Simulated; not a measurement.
# Al3Pd: a trial structure relaxed, part 2 of 4

Aim: relax a trial structure of Al3Pd and see where it ends, then test the end with a random kick.

DFT PBE, scalar-relativistic, plane waves, PAW. Earlier steps stand in the parts before.

**5. Variant: hubbard.sites [{species: Pd, l: d, u_eff: 8.0}], hubbard.double_counting fll**

Contents of input.yaml:

```yaml
crystal:
  lattice:
    - [3.9616611637, 0.0, 0.0]
    - [0.0, 3.9616611637, 0.0]
    - [0.0, 0.0, 3.9616611637]
  atoms:
    - { symbol: Al, position: [0.0, 0.5, 0.5] }
    - { symbol: Al, position: [0.5, 0.0, 0.5] }
    - { symbol: Al, position: [0.5, 0.5, 0.0] }
    - { symbol: Pd, position: [0.0, 0.0, 0.0] }
basis:
  ecutwfc: 420
kpoints:
  mp_grid: { grid: [12, 12, 12] }
hamiltonian:
  xc: pbe
  hubbard: { sites: [{ species: Pd, l: d, u_eff: 8.0 }], double_counting: fll }
scf:
  occupations: { method: gaussian, width: 0.1 }
output:
  forces: true
  eigenvalues: true
  stress: true
```

Launch:

```console
> dft run input.yaml --threads 1 --pin off --max-ram 2560MiB --backend cpu --events-out ev --progress --plain --runs-dir out
```

Output, cut to the lines that bear on the results:

```text
Warning: RAYON_NUM_THREADS=1 ignored (pool sized by the plan → 1); use --threads N
Al: projections on atomic orbitals take those of the free atom [Ne] 3s2 3p1, of charge +0.00 (hamiltonian.pseudopotentials.projection_atoms); the dataset's partial waves leave at most 3.3e-8 of an orbital's norm unspanned inside its sphere
[...]
--- Stress (GPa, compression-positive) ---
        2.198400       0.000000      -0.000000
        0.000000       2.198400       0.000000
        0.000000       0.000000       2.198400
  P = ⅓ Tr σ = 2.1984 GPa (21.984 kbar)
--- Band table (eV; the first three rows and the last of 84) ---
  k-point 0: bands = ["-72.0223", "-37.8382", "-37.8382", "-37.8382", "0.4615", "4.0901", "4.0901", "5.4324", "5.4324", "5.4324", "9.1501", "9.1501", "9.1501", "11.6399", "13.0403", "13.0403", "17.1739", "17.1739"]
[...]
Occupation matrices written to <dir>
```

It took 21 s on 1 thread of Intel Xeon at 2.50GHz (Skylake/Cascade Lake), shared host; peak memory 0.44 GiB.

```
    run     ending                                                     energy change  pressure (GPa)  gap (eV)  force (eV/Å)  cycles  time
 step 4  converged                                                                 0             0.0      0.00          0.00       -  51 s
variant  converged  +526.0 meV/atom (Hubbard term changed: no physical gain or loss)             2.2      0.00          0.00       8  21 s
```

Changing the Hubbard U and double counting of the Hubbard term moves the energy by +526.0 meV/atom, and the pressure goes from 0.0 to 2.2 GPa. The U term adds an energy of its own, so the shift says nothing about which run is better.

**6. Kick test: the unmoved cell on a coarse mesh**

Contents of input.yaml:

```yaml
crystal:
  lattice:
    - [-3.9616611637, 0.0, 0.0]
    - [0.0, 0.0, -3.9616611637]
    - [0.0, -7.9233223274, 0.0]
  atoms:
    - { symbol: Al, position: [1.0, 0.5, 0.75] }
    - { symbol: Al, position: [1.0, 0.5, 0.25] }
    - { symbol: Al, position: [0.5, 0.5, 1.0] }
    - { symbol: Al, position: [0.5, 0.5, 0.5] }
    - { symbol: Al, position: [0.5, 1.0, 0.75] }
    - { symbol: Al, position: [0.5, 1.0, 0.25] }
    - { symbol: Pd, position: [1.0, 0.0, 0.5] }
    - { symbol: Pd, position: [1.0, 0.0, 1.0] }
basis:
  ecutwfc: 420
kpoints:
  mp_grid: { grid: [6, 6, 4] }
hamiltonian:
  xc: pbe
scf:
  occupations: { method: gaussian, width: 0.2 }
  lower_state_search: "off"
output:
  forces: true
  stress: true
  eigenvalues: true
```

Launch:

```console
> dft run input.yaml --threads 1 --pin off --max-ram 2560MiB --backend cpu --events-out ev --progress --plain --runs-dir out
```

Output, cut to the lines that bear on the results:

```text
Warning: RAYON_NUM_THREADS=1 ignored (pool sized by the plan → 1); use --threads N
[...]
[... 4 set-up lines as earlier in the session ...]
[...]
Crystal: 8 atoms, lattice volume = 124.355 Å³
[...]
  atom   5  Al     0.00000000     0.00000000     0.00000000
  atom   6  Al     0.00000000     0.00000000     0.00000000
  atom   7  Pd    -0.00000000     0.00000000    -0.00000000
  atom   8  Pd    -0.00000000    -0.00000000    -0.00000000
[...]
--- Stress (GPa, compression-positive) ---
       -0.263247       0.000000      -0.000000
        0.000000       0.738998       0.000000
        0.000000       0.000000      -0.263247
  P = ⅓ Tr σ = 0.0708 GPa (0.708 kbar)
--- Band table (eV; the first three rows and the last of 30) ---
[...]
```

It took 12 s on 1 thread of Intel Xeon at 2.50GHz (Skylake/Cascade Lake), shared host; peak memory 0.42 GiB.

The cell holds 8 atoms, 2 times the relaxed one.

**7. Random kick, then relaxation**

Atoms are moved at random (σ = 0.05 Å a coordinate) and the cell is strained at random (σ = 1.5 % a component).

Contents of input.yaml:

```yaml
crystal:
  lattice:
    - [-3.944133483, -0.0168496773, 0.0388129508]
    - [0.0388129508, -0.0715053332, -3.9421453364]
    - [-0.0336993547, -7.7792555606, -0.1430106664]
  atoms:
    - { symbol: Al, position: [0.9934473036, 0.4756601022, 0.7424187258] }
    - { symbol: Al, position: [0.9860321886, 0.4944476537, 0.2419969412] }
    - { symbol: Al, position: [0.5082567769, 0.5072150607, 1.0007257175] }
    - { symbol: Al, position: [0.5026270569, 0.5212823655, 0.505177394] }
    - { symbol: Al, position: [0.5057363247, 1.018896534, 0.7415527855] }
    - { symbol: Al, position: [0.496735058, 0.9883120513, 0.2626501945] }
    - { symbol: Pd, position: [1.0045951456, 0.0008673194, 0.4983041778] }
    - { symbol: Pd, position: [1.0025701458, -0.0066810868, 1.0071740636] }
basis:
  ecutwfc: 420
kpoints:
  mp_grid: { grid: [6, 6, 4] }
hamiltonian:
  xc: pbe
scf:
  occupations: { method: gaussian, width: 0.2 }
  lower_state_search: "off"
output:
  forces: true
  stress: true
  eigenvalues: true
relax:
  adjacent_minimum: "off"
  f_tol: 0.025
  max_steps: 60
  cell: { stress_tol: 0.25 }
```

Launch:

```console
> dft run input.yaml --threads 1 --pin off --max-ram 2560MiB --backend cpu --events-out ev --progress --plain --runs-dir out
```

Output:

```text
Warning: RAYON_NUM_THREADS=1 ignored (pool sized by the plan → 1); use --threads N
[... 9 set-up lines as earlier in the session ...]
Crystal: 8 atoms, lattice volume = 120.900 Å³
Basis set: ecut = 420 eV, 2381 PW (Γ), exchange–correlation on 54×54×108 points (8 copies of the dense FFT grid, shifted against one another)
Bands: 35, of which v1, the nominal top of the filled ones, is band 27 counted from 1 (26 counted from 0)
Symmetry: 1 space group operations
Space group: P1 (ITA 1), of the structure as read, at distance tolerance 4.9e-5 Å
k-points: 76 of 144 (time reversal used)
[... 8 set-up lines as earlier in the session ...]
SCF iter   1: F=—  HF=-17173.242552 eV  |F-HF|=—  |Δ(HF+E_count)|=         —  Δρ=4.32e-3  dr2=3.49e-2  ethr=1.77e-3  ⟨swp⟩=7.0  Hψ=12460  notcnv=0
preconditioner: auto → Kerker (q_TF=auto, 2.385 Å⁻¹)  [metal: Δε(μ)=0.046 eV  Ē_g=6.871 eV  σ=0.200 eV  W_gap=0.13  n_scr=30 (ndim 8)  ℏωp=20.8 eV  f_vac=0.000  D(μ)=3.63/eV (n_scr^D=28)]
SCF iter   2: F=—  HF=-17173.238684 eV  |F-HF|=—  |Δ(HF+E_count)|=   3.87e-3  Δρ=2.08e-3  dr2=9.35e-3  ethr=6.46e-5  ⟨swp⟩=1.0  Hψ=3268  notcnv=0
SCF iter   3: F=—  HF=-17173.236774 eV  |F-HF|=—  |Δ(HF+E_count)|=   1.91e-3  Δρ=3.91e-4  dr2=5.11e-4  ethr=1.73e-5  ⟨swp⟩=2.4  Hψ=3681  notcnv=0
SCF iter   4: F=—  HF=-17173.236632 eV  |F-HF|=—  |Δ(HF+E_count)|=   1.43e-4  Δρ=9.27e-5  dr2=1.28e-5  ethr=9.46e-7  ⟨swp⟩=2.0  Hψ=3884  notcnv=0
SCF iter   5: F=—  HF=-17173.236655 eV  |F-HF|=—  |Δ(HF+E_count)|=   2.36e-5  Δρ=2.19e-5  dr2=4.85e-7  ethr=2.38e-8  ⟨swp⟩=2.0  Hψ=3957  notcnv=0
SCF iter   6: F=-17173.236655 eV  HF=-17173.236655 eV  |F-HF|=7.09e-8  |Δ(HF+E_count)|=   4.35e-8  Δρ=6.88e-6  dr2=8.49e-8  ethr=1.85e-10  ⟨swp⟩=8.6  Hψ=11388  notcnv=0
SCF 1 converged in 6 iterations: F = -17173.236655 eV  dr2 = 8.49e-8
relax step   1: F+E_penalty+E_count = -17173.23665501 eV  Δ(F+E_penalty+E_count) = +0.000e0 eV  max|allowed force component| = 6.681e-1 eV/Å  Δτ_max = 0.0000 Å  P = +4.276 GPa  Ω = 120.900 Å³  (6 SCF iters, dr2 threshold 1.00e-7 eV, accepted)
Crystal: 8 atoms, lattice volume = 124.702 Å³
Basis set: ecut = 420 eV, 2453 PW (Γ), exchange–correlation on 54×54×108 points (8 copies of the dense FFT grid, shifted against one another)
[... 2 set-up lines as earlier in the session ...]
iter 1 solved again at ethr=3.96e-4 eV; its pass at ethr=3.10e-3 eV (dr2=2.14e-1 eV) is discarded
SCF iter   1: F=—  HF=-17173.501119 eV  |F-HF|=—  |Δ(HF+E_count)|=         —  Δρ=8.35e-3  dr2=2.15e-1  ethr=3.96e-4  ⟨swp⟩=1.0  Hψ=15787  notcnv=0
preconditioner: auto → Kerker (q_TF=auto, 2.373 Å⁻¹)  [metal: Δε(μ)=0.001 eV  Ē_g=6.780 eV  σ=0.200 eV  W_gap=0.00  n_scr=32 (ndim 8)  ℏωp=20.5 eV  f_vac=0.000  D(μ)=3.32/eV (n_scr^D=18)]
SCF iter   2: F=—  HF=-17173.471007 eV  |F-HF|=—  |Δ(HF+E_count)|=   3.01e-2  Δρ=3.92e-3  dr2=6.42e-2  ethr=3.96e-4  ⟨swp⟩=1.0  Hψ=2660  notcnv=0
SCF iter   3: F=—  HF=-17173.458875 eV  |F-HF|=—  |Δ(HF+E_count)|=   1.21e-2  Δρ=9.17e-4  dr2=4.77e-3  ethr=1.19e-4  ⟨swp⟩=1.7  Hψ=3119  notcnv=0
SCF iter   4: F=—  HF=-17173.458169 eV  |F-HF|=—  |Δ(HF+E_count)|=   7.06e-4  Δρ=2.53e-4  dr2=2.12e-4  ethr=8.83e-6  ⟨swp⟩=2.4  Hψ=3615  notcnv=0
SCF iter   5: F=—  HF=-17173.458068 eV  |F-HF|=—  |Δ(HF+E_count)|=   1.01e-4  Δρ=5.72e-5  dr2=1.04e-5  ethr=3.92e-7  ⟨swp⟩=2.4  Hψ=3860  notcnv=0
SCF iter   6: F=-17173.458066 eV  HF=-17173.458066 eV  |F-HF|=4.27e-7  |Δ(HF+E_count)|=   1.60e-6  Δρ=1.73e-5  dr2=5.33e-7  ethr=1.48e-9  ⟨swp⟩=5.4  Hψ=12398  notcnv=0
SCF 2 converged in 6 iterations: F = -17173.458066 eV  dr2 = 5.33e-7
relax step   2: F+E_penalty+E_count = -17173.45806607 eV  Δ(F+E_penalty+E_count) = -2.214e-1 eV  max|allowed force component| = 1.985e-1 eV/Å  Δτ_max = 0.0855 Å  P = +0.006 GPa  Ω = 124.702 Å³  energy of the carried Pulay correction = -1.672e-3 eV  (6 SCF iters, dr2 threshold 8.00e-7 eV, accepted)
Crystal: 8 atoms, lattice volume = 124.698 Å³
Basis set: ecut = 420 eV, 2461 PW (Γ), exchange–correlation on 54×54×108 points (8 copies of the dense FFT grid, shifted against one another)
iter 1 solved again at ethr=7.35e-5 eV; its pass at ethr=3.10e-3 eV (dr2=3.97e-2 eV) is discarded
SCF iter   1: F=—  HF=-17173.493323 eV  |F-HF|=—  |Δ(HF+E_count)|=         —  Δρ=4.98e-3  dr2=3.96e-2  ethr=7.35e-5  ⟨swp⟩=1.0  Hψ=14278  notcnv=0
preconditioner: auto → Kerker (q_TF=auto, 2.373 Å⁻¹)  [metal: Δε(μ)=0.002 eV  Ē_g=6.713 eV  σ=0.200 eV  W_gap=0.01  n_scr=34 (ndim 8)  ℏωp=20.5 eV  f_vac=0.000  D(μ)=3.40/eV (n_scr^D=20)]
SCF iter   2: F=—  HF=-17173.487401 eV  |F-HF|=—  |Δ(HF+E_count)|=   5.92e-3  Δρ=2.81e-3  dr2=1.32e-2  ethr=7.33e-5  ⟨swp⟩=1.0  Hψ=2660  notcnv=0
SCF iter   3: F=—  HF=-17173.484794 eV  |F-HF|=—  |Δ(HF+E_count)|=   2.61e-3  Δρ=3.01e-4  dr2=1.95e-4  ethr=2.44e-5  ⟨swp⟩=2.1  Hψ=3677  notcnv=0
SCF iter   4: F=—  HF=-17173.484590 eV  |F-HF|=—  |Δ(HF+E_count)|=   2.04e-4  Δρ=1.06e-4  dr2=2.10e-5  ethr=3.61e-7  ⟨swp⟩=2.1  Hψ=4018  notcnv=0
SCF iter   5: F=—  HF=-17173.484587 eV  |F-HF|=—  |Δ(HF+E_count)|=   2.94e-6  Δρ=3.15e-5  dr2=1.64e-6  ethr=3.88e-8  ⟨swp⟩=2.7  Hψ=4674  notcnv=0
SCF iter   6: F=-17173.484586 eV  HF=-17173.484586 eV  |F-HF|=1.24e-7  |Δ(HF+E_count)|=   3.13e-7  Δρ=8.74e-6  dr2=1.60e-7  ethr=1.48e-9  ⟨swp⟩=6.4  Hψ=10542  notcnv=0
SCF 3 converged in 6 iterations: F = -17173.484586 eV  dr2 = 1.60e-7
relax step   3: F+E_penalty+E_count = -17173.48458621 eV  Δ(F+E_penalty+E_count) = -2.652e-2 eV  max|allowed force component| = 7.331e-3 eV/Å  Δτ_max = 0.0480 Å  P = -0.082 GPa  Ω = 124.698 Å³  energy of the carried Pulay correction = -1.671e-3 eV  (6 SCF iters, dr2 threshold 8.00e-7 eV, accepted)
[... from here on, the SCF cycles and remarks between the steps are left out ...]
relax step   4: F+E_penalty+E_count = -17173.49314161 eV  Δ(F+E_penalty+E_count) = -8.555e-3 eV  max|allowed force component| = 5.677e-2 eV/Å  Δτ_max = 0.0377 Å  P = +0.111 GPa  Ω = 124.848 Å³  energy of the carried Pulay correction = -1.735e-3 eV  (6 SCF iters, dr2 threshold 8.00e-7 eV, accepted)
relax step   5: F+E_penalty+E_count = -17173.49911951 eV  Δ(F+E_penalty+E_count) = -5.978e-3 eV  max|allowed force component| = 6.123e-2 eV/Å  Δτ_max = 0.0511 Å  P = +0.008 GPa  Ω = 125.114 Å³  energy of the carried Pulay correction = -1.850e-3 eV  (6 SCF iters, dr2 threshold 3.19e-7 eV, accepted)
relax step   6: F+E_penalty+E_count = -17173.50593479 eV  Δ(F+E_penalty+E_count) = -6.815e-3 eV  max|allowed force component| = 1.194e-1 eV/Å  Δτ_max = 0.1956 Å  P = +0.552 GPa  Ω = 125.641 Å³  energy of the carried Pulay correction = -2.077e-3 eV  (7 SCF iters, dr2 threshold 2.83e-7 eV, accepted)
relax step   7: F+E_penalty+E_count = -17173.51236876 eV  Δ(F+E_penalty+E_count) = -6.434e-3 eV  max|allowed force component| = 5.972e-2 eV/Å  Δτ_max = 0.0845 Å  P = -0.247 GPa  Ω = 125.705 Å³  energy of the carried Pulay correction = -2.105e-3 eV  (6 SCF iters, dr2 threshold 8.00e-7 eV, accepted)
relax step   8: F+E_penalty+E_count = -17173.52214714 eV  Δ(F+E_penalty+E_count) = -9.778e-3 eV  max|allowed force component| = 6.703e-2 eV/Å  Δτ_max = 0.0679 Å  P = -0.178 GPa  Ω = 126.068 Å³  energy of the carried Pulay correction = -2.260e-3 eV  (6 SCF iters, dr2 threshold 7.85e-7 eV, accepted)
relax step   9: F+E_penalty+E_count = -17173.49691033 eV  Δ(F+E_penalty+E_count) = +2.524e-2 eV  max|allowed force component| = 1.639e-1 eV/Å  Δτ_max = 0.1726 Å  P = +0.898 GPa  Ω = 126.726 Å³  energy of the carried Pulay correction = -2.541e-3 eV  (7 SCF iters, dr2 threshold 5.66e-7 eV, rejected (line search))
relax step  10: F+E_penalty+E_count = -17173.53114314 eV  Δ(F+E_penalty+E_count) = -8.996e-3 eV  max|allowed force component| = 2.206e-2 eV/Å  Δτ_max = 0.0863 Å  P = +0.100 GPa  Ω = 126.269 Å³  energy of the carried Pulay correction = -2.346e-3 eV  (8 SCF iters, accepted)
Crystal: 8 atoms, lattice volume = 126.491 Å³
Basis set: ecut = 420 eV, 2481 PW (Γ), exchange–correlation on 54×54×108 points (8 copies of the dense FFT grid, shifted against one another)
iter 1 solved again at ethr=6.60e-5 eV; its pass at ethr=3.10e-3 eV (dr2=3.57e-2 eV) is discarded
SCF iter   1: F=—  HF=-17173.542493 eV  |F-HF|=—  |Δ(HF+E_count)|=         —  Δρ=5.71e-3  dr2=3.55e-2  ethr=6.60e-5  ⟨swp⟩=1.0  Hψ=13905  notcnv=0
preconditioner: auto → Kerker (q_TF=auto, 2.367 Å⁻¹)  [metal: Δε(μ)=0.005 eV  Ē_g=6.717 eV  σ=0.200 eV  W_gap=0.01  n_scr=34 (ndim 8)  ℏωp=20.4 eV  f_vac=0.000  D(μ)=2.84/eV (n_scr^D=16)]
SCF iter   2: F=—  HF=-17173.534797 eV  |F-HF|=—  |Δ(HF+E_count)|=   7.70e-3  Δρ=3.20e-3  dr2=1.05e-2  ethr=6.57e-5  ⟨swp⟩=1.0  Hψ=2660  notcnv=0
SCF iter   3: F=—  HF=-17173.531934 eV  |F-HF|=—  |Δ(HF+E_count)|=   2.86e-3  Δρ=3.35e-4  dr2=1.20e-4  ethr=1.94e-5  ⟨swp⟩=2.1  Hψ=3848  notcnv=0
SCF iter   4: F=—  HF=-17173.531807 eV  |F-HF|=—  |Δ(HF+E_count)|=   1.27e-4  Δρ=1.07e-4  dr2=1.67e-5  ethr=2.22e-7  ⟨swp⟩=2.0  Hψ=4357  notcnv=0
SCF iter   5: F=—  HF=-17173.531805 eV  |F-HF|=—  |Δ(HF+E_count)|=   2.51e-6  Δρ=3.13e-5  dr2=1.42e-6  ethr=3.10e-8  ⟨swp⟩=2.8  Hψ=4994  notcnv=0
SCF iter   6: F=-17173.531804 eV  HF=-17173.531804 eV  |F-HF|=5.85e-8  |Δ(HF+E_count)|=   2.46e-7  Δρ=7.15e-6  dr2=8.20e-8  ethr=9.94e-10  ⟨swp⟩=5.7  Hψ=10321  notcnv=0
SCF 11 converged in 6 iterations: F = -17173.531804 eV  dr2 = 8.20e-8
relax step  11: F+E_penalty+E_count = -17173.53180435 eV  Δ(F+E_penalty+E_count) = -6.612e-4 eV  max|allowed force component| = 3.828e-2 eV/Å  Δτ_max = 0.0498 Å  P = +0.002 GPa  Ω = 126.491 Å³  energy of the carried Pulay correction = -2.441e-3 eV  (6 SCF iters, dr2 threshold 5.37e-7 eV, accepted)
Crystal: 8 atoms, lattice volume = 126.209 Å³
iter 1 solved again at ethr=4.64e-5 eV; its pass at ethr=3.10e-3 eV (dr2=2.50e-2 eV) is discarded
SCF iter   1: F=—  HF=-17173.541054 eV  |F-HF|=—  |Δ(HF+E_count)|=         —  Δρ=5.10e-3  dr2=2.48e-2  ethr=4.64e-5  ⟨swp⟩=1.0  Hψ=13731  notcnv=0
preconditioner: auto → Kerker (q_TF=auto, 2.368 Å⁻¹)  [metal: Δε(μ)=0.005 eV  Ē_g=6.724 eV  σ=0.200 eV  W_gap=0.01  n_scr=34 (ndim 8)  ℏωp=20.4 eV  f_vac=0.000  D(μ)=2.72/eV (n_scr^D=16)]
SCF iter   2: F=—  HF=-17173.535668 eV  |F-HF|=—  |Δ(HF+E_count)|=   5.39e-3  Δρ=2.85e-3  dr2=7.28e-3  ethr=4.59e-5  ⟨swp⟩=1.0  Hψ=2660  notcnv=0
SCF iter   3: F=—  HF=-17173.533687 eV  |F-HF|=—  |Δ(HF+E_count)|=   1.98e-3  Δρ=2.97e-4  dr2=8.25e-5  ethr=1.35e-5  ⟨swp⟩=2.1  Hψ=3821  notcnv=0
SCF iter   4: F=—  HF=-17173.533585 eV  |F-HF|=—  |Δ(HF+E_count)|=   1.02e-4  Δρ=8.19e-5  dr2=7.59e-6  ethr=1.53e-7  ⟨swp⟩=2.1  Hψ=4390  notcnv=0
Step cancelled. What follows is not a result of the run: it is the report of the last solve that finished, which converged after 6 SCF iterations.
Free energy (F): -17173.531804 eV
Harris-Foulkes:  -17173.531804 eV  (|F-HF|=5.85e-8)
Internal energy: -17173.475029 eV  (E = F + TS)
E sigma→0 (E₀):  -17173.503417 eV
Entropy (-TS):   -0.056776 eV (-7.097 meV/atom)
Fermi energy:    11.219381 eV
--- Per-component energies (eV) ---
  E_band       = -508.901642
  E_kinetic    = 1168.265436
  E_local      = -6278.578498  (includes V_loc(G=0)·N_el)
  E_nonlocal   = 492.793938
  E_hartree    = 2695.066480
  E_xc         = -578.261693
  E_vxc        = -600.446153  (∫ρ·V_xc dr)
  E_paw        = -10304.390247  (= ΣΔE_a)
  E_vpaw       = -681.065749  (= ΣTr[D̂ρ^β])
  E_aug_tail   = 0.000558  (compensation charges beyond the density's cutoff)
  E_ewald      = -4368.371002
  E_smearing   = -0.056776  (= −TS)
  E_closure    = -0.000000  (closes the sum)
  Σ components = -17173.531804   (vs F -17173.531804, Δ=0.00e0)
--- Forces (eV/Å), atoms counted from 1 ---
  atom   1  Al    -0.01272331     0.00533910    -0.00776298
  atom   2  Al    -0.00278658    -0.00219935     0.00626387
  atom   3  Al    -0.00662076    -0.00674805     0.00505466
  atom   4  Al     0.02646004     0.00635405    -0.00576497
  atom   5  Al     0.00657036    -0.00174078    -0.00286555
  atom   6  Al     0.00176318    -0.00312703     0.00318745
  atom   7  Pd    -0.03827612    -0.00139051     0.00505465
  atom   8  Pd     0.02564168     0.00365428    -0.00314821
  max |Σ_I F_I| component: 1.42e-4 eV/Å
--- Stress (GPa, compression-positive) ---
        0.280221       0.187306      -0.012559
        0.187307      -0.257083      -0.041939
       -0.012558      -0.041938      -0.220818
  P = ⅓ Tr σ = -0.0659 GPa (-0.659 kbar)
--- Band table (eV; the first three rows and the last of 76) ---
  k-point 0: bands = ["-74.0319", "-74.0114", "-39.8074", "-39.7905", "-39.7520", "-39.7349", "-39.7317", "-39.7123", "0.3706", "2.4302", "2.9880", "6.2247", "6.3069", "6.5882", "6.7757", "6.8133", "7.3881", "7.5128", "7.5694", "7.5847", "7.7553", "8.8564", "9.2693", "9.4132", "10.9782", "11.4141", "11.7069", "11.9816", "12.4175", "12.4632", "12.7141", "13.0474", "13.5406", "14.7670", "15.6045"]
  k-point 1: bands = ["-74.0319", "-74.0114", "-39.8074", "-39.7905", "-39.7520", "-39.7349", "-39.7317", "-39.7123", "0.5126", "1.7004", "3.9251", "6.0123", "6.3254", "6.5437", "6.8213", "6.8688", "7.2473", "7.4053", "7.5437", "7.5854", "7.7673", "8.4606", "9.3530", "9.5526", "10.4766", "11.1202", "11.7882", "12.2591", "12.4264", "13.0102", "13.3648", "13.5148", "13.5314", "15.0012", "15.9203"]
  k-point 2: bands = ["-74.0319", "-74.0114", "-39.8074", "-39.7905", "-39.7520", "-39.7349", "-39.7317", "-39.7123", "0.8236", "1.1202", "5.0455", "5.2594", "6.3625", "6.4810", "6.8943", "6.9576", "7.0647", "7.2589", "7.5399", "7.5855", "7.7049", "8.2422", "9.5350", "9.9984", "10.1725", "10.2804", "11.9588", "12.3649", "12.8315", "13.0327", "13.2074", "14.7039", "14.8822", "15.1111", "15.2666"]
  k-point 75: bands = ["-74.0318", "-74.0113", "-39.8080", "-39.7911", "-39.7545", "-39.7360", "-39.7342", "-39.7133", "4.0125", "4.3577", "4.8902", "5.0351", "5.1626", "5.4931", "6.0332", "6.3866", "6.9384", "7.1699", "7.2027", "7.3210", "8.0399", "8.0453", "8.0855", "8.1279", "8.3587", "8.4884", "10.1103", "10.8703", "11.1128", "12.0012", "12.1177", "12.1568", "12.6712", "12.9235", "17.3671"]
End of that report.
Error: SIGTERM received: cancelled by the caller after 4 completed SCF iterations
```

Run time: 9.7 min. Hardware: 1 thread of Intel Xeon at 2.50GHz (Skylake/Cascade Lake), shared host.

It was stopped at the time limit.

**8. The kicked end on a coarse mesh**

The end of the kicked run is made exact in the group found at a tolerance of 0.05 Å and reduced to its primitive cell.

Contents of input.yaml:

```yaml
crystal:
  lattice:
    - [3.9299676159, 0.0, 0.0]
    - [-0.0717088924, 4.0161215514, 0.0]
    - [-0.1129984546, -0.7124008385, 8.0142491604]
  atoms:
    - { symbol: Al, position: [0.4983095846, 0.9935590097, 0.252820376] }
    - { symbol: Al, position: [0.5002302087, 0.0032626174, 0.749673816] }
    - { symbol: Al, position: [0.4998551152, 0.5378011484, 0.9991114035] }
    - { symbol: Al, position: [0.5006233979, 0.4656245581, 0.5020434614] }
    - { symbol: Al, position: [0.9986888115, 0.4909371778, 0.2514812259] }
    - { symbol: Al, position: [0.0001674819, 0.5041071388, 0.7498930407] }
    - { symbol: Pd, position: [0.0083339735, 0.9286838174, 0.5140331739] }
    - { symbol: Pd, position: [0.9937914267, 0.0760245326, 0.9809435028] }
basis:
  ecutwfc: 420
kpoints:
  mp_grid: { grid: [4, 4, 2] }
hamiltonian:
  xc: pbe
scf:
  occupations: { method: gaussian, width: 0.1 }
  lower_state_search: "off"
output:
  forces: true
  stress: true
  eigenvalues: true
```

Launch:

```console
> dft run input.yaml --threads 1 --pin off --max-ram 2560MiB --backend cpu --events-out ev --progress --plain --runs-dir out
```

Output, cut to the lines that bear on the results:

```text
Warning: RAYON_NUM_THREADS=1 ignored (pool sized by the plan → 1); use --threads N
[...]
[... 4 set-up lines as earlier in the session ...]
[...]
Crystal: 8 atoms, lattice volume = 126.491 Å³
[...]
  atom   5  Al     0.00644438     0.00756193    -0.02213544
  atom   6  Al    -0.00195074     0.00341661     0.00953365
  atom   7  Pd    -0.01903065     0.00750857    -0.07528983
  atom   8  Pd     0.01146394    -0.00770091     0.09647745
[...]
--- Stress (GPa, compression-positive) ---
        0.235326       0.733950       0.743765
        0.733950       0.370450       2.757369
        0.743765       2.757368       0.448384
  P = ⅓ Tr σ = 0.3514 GPa (3.514 kbar)
--- Band table (eV; the first three rows and the last of 20) ---
[...]
```

Run time: 13 s. Hardware: 1 thread of Intel Xeon at 2.50GHz (Skylake/Cascade Lake), shared host; peak memory 0.36 GiB.

Read-out: pressure 0.4 GPa, largest force 0.10 eV/Å, gap on this mesh none (metal). A guess like this is first relaxed loosely on the coarse mesh.

(Continued in part 3 of 4.)
